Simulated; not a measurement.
# Sr4HCl5F4: the cost of one run

Method: DFT PBE+D3(BJ), plane waves, PAW, scalar-relativistic, no spin polarisation.

## 1. The structure to begin with

The cell holds 14 atoms (Cl5F4HSr4): a = 5.840 Å, b = 6.977 Å, c = 17.380 Å, α = 90.00°, β = 90.00°, γ = 90.00°.

Coordinates:

```xyz
14
Lattice="5.8402 0.0000 0.0000 0.0000 6.9766 0.0000 0.0000 0.0000 17.3801" Properties=species:S:1:pos:R:3 pbc="T T T"
Sr    4.3801    1.3988    2.4600
Sr    1.4600    5.5778    2.4600
Cl    1.4600    2.4774    2.4600
Cl    4.3801    4.4992    2.4600
F     2.9201    0.0000    1.0000
F     0.0000    0.0000    1.0000
Sr    1.4600    1.3988    5.3801
Sr    4.3801    5.5778    5.3801
Cl    4.3801    2.4774    5.3801
Cl    1.4600    4.4992    5.3801
F     5.8402    0.0000    3.9201
F     2.9201    0.0000    3.9201
Cl    2.8449    5.1582    9.3601
H     3.9814    4.7728    9.8101
```

## 2. Relaxing the start

Contents of input.yaml:

```yaml
accuracy: low
crystal:
  lattice:
    - [5.840174, 0.0, 0.0]
    - [0.0, 6.976611, 0.0]
    - [0.0, 0.0, 17.380131]
  atoms:
    - { symbol: Sr, position: [0.75, 0.2005018, 0.1415434] }
    - { symbol: Sr, position: [0.25, 0.7994982, 0.1415434] }
    - { symbol: Cl, position: [0.25, 0.3550967, 0.1415434] }
    - { symbol: Cl, position: [0.75, 0.6449033, 0.1415434] }
    - { symbol: F, position: [0.5, 0.0, 0.057537] }
    - { symbol: F, position: [0.0, 0.0, 0.057537] }
    - { symbol: Sr, position: [0.25, 0.2005018, 0.3095564] }
    - { symbol: Sr, position: [0.75, 0.7994982, 0.3095564] }
    - { symbol: Cl, position: [0.75, 0.3550967, 0.3095564] }
    - { symbol: Cl, position: [0.25, 0.6449033, 0.3095564] }
    - { symbol: F, position: [1.0, 0.0, 0.2255499] }
    - { symbol: F, position: [0.5, 0.0, 0.2255499] }
    - { symbol: Cl, position: [0.4871331, 0.739349, 0.5385535] }
    - { symbol: H, position: [0.6817224, 0.6841107, 0.5644452] }
basis:
  ecutwfc: 420.0
kpoints:
  mp_grid: { grid: [2, 2, 1] }
hamiltonian:
  xc: pbe
  dispersion: d3bj
scf:
  occupations: { method: fermi_dirac, width: 0.02 }
  lower_state_search: "off"
relax:
  f_tol: 0.08
  max_steps: 25
  adjacent_minimum: "off"
  constraints: [{ sites: [4, 5] }]
```

Started as:

```console
dft run input.yaml --threads 1 --pin off --max-ram 3072MiB --backend cpu --events-out ev --progress --plain --runs-dir out
```

Q: Estimate wall time and peak memory on 1 thread of Arm Neoverse V1, shared host.

About 3 min, with a peak of 0.75 GiB.
